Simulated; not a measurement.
# Al on a Al(111) slab cut from the Fm-3m phase: an adsorbate moved over the surface

Computed with an electronic-structure code (DFT PBE, scalar-relativistic, plane waves, PAW, unless a step's input says otherwise).

## Step 1: Starting point

The structure is cubic, space group Fm-3m (No. 225). The conventional cell has a = 4.041 Å, b = 4.041 Å, c = 4.041 Å, α = 90.00°, β = 90.00°, γ = 90.00°. Al (site symmetry m-3m) is surrounded by 12 Al at 2.86 Å.

Structure file:

```
Al
1.0
     0.00000    2.02031    2.02031
     2.02031    0.00000    2.02031
     2.02031    2.02031    0.00000
Al
1
Direct
  0.00000 0.00000 0.00000
```

It is the result of an earlier relaxation at this level (volume 16.49 Å³/atom; gap on the mesh: none (metal)).

## Step 2: Plan of the scan

Atoms count from 1 in the order of the input.

Al is moved over the surface cell; relaxed at each place: the height of the adsorbate's atoms; substrate rigid; the origin of the map has the adsorbate above Al9.

First coordinate, position of Al13 along the first surface vector, from above Al9: 6 values from 0.000 to 0.833, periodic. Second coordinate, position of Al13 along the second surface vector, from above Al9: 6 values from 0.000 to 0.833, periodic.

Relaxed at each point: the height of the adsorbate's atoms; substrate rigid. Points are written as (first, second).

The two vectors of the plane (Å): (2.857, 0.000, 0.000); (-1.429, 2.474, 0.000).

## Step 3: The run at (0/6, 0/6) of the map's two axes

input.yaml reads:

```yaml
crystal:
  lattice:
    - [5.7143028096, 0.0, 0.0]
    - [-2.8571514048, 4.948731398, 0.0]
    - [0.0, 0.0, 20.1016424764]
  atoms:
    - { symbol: Al, position: [0.3333333333, 0.1666666667, 0.1989887147] }
    - { symbol: Al, position: [0.3333333333, 0.6666666667, 0.1989887147] }
    - { symbol: Al, position: [0.8333333333, 0.1666666667, 0.1989887147] }
    - { symbol: Al, position: [0.8333333333, 0.6666666667, 0.1989887147] }
    - { symbol: Al, position: [0.1666666667, 0.3333333333, 0.3134533099] }
    - { symbol: Al, position: [0.1666666667, 0.8333333333, 0.3134533099] }
    - { symbol: Al, position: [0.6666666667, 0.3333333333, 0.3134533099] }
    - { symbol: Al, position: [0.6666666667, 0.8333333333, 0.3134533099] }
    - { symbol: Al, position: [0.0, 0.0, 0.4279074452] }
    - { symbol: Al, position: [0.0, 0.5, 0.4279074452] }
    - { symbol: Al, position: [0.5, 0.0, 0.4279074452] }
    - { symbol: Al, position: [0.5, 0.5, 0.4279074452] }
    - { symbol: Al, position: [0.0, 0.0, 0.5482956176] }
basis:
  ecutwfc: 420
kpoints:
  mp_grid: { grid: [6, 6, 1] }
hamiltonian:
  xc: pbe
scf:
  occupations: { method: gaussian, width: 0.1 }
output:
  forces: true
  eigenvalues: true
relax:
  adjacent_minimum: "off"
  f_tol: 0.025
  max_steps: 16
  constraints:
    - { sites: [0, 1, 2, 3, 4, 5, 6, 7, 8, 9, 10, 11] }
    - { sites: [12], fix: xy }
efield:
  axis: 3
  dipole_correction: true
  ramp_width: 0.04
```

On the command line:

```
dft run input.yaml --threads 4 --pin off --max-ram 12288MiB --backend cpu --events-out ev --progress --plain --runs-dir out
```

Q: Estimate wall time and peak memory on 4 threads of Arm Neoverse V1, shared host.

About 12 s, with a peak of 0.79 GiB.
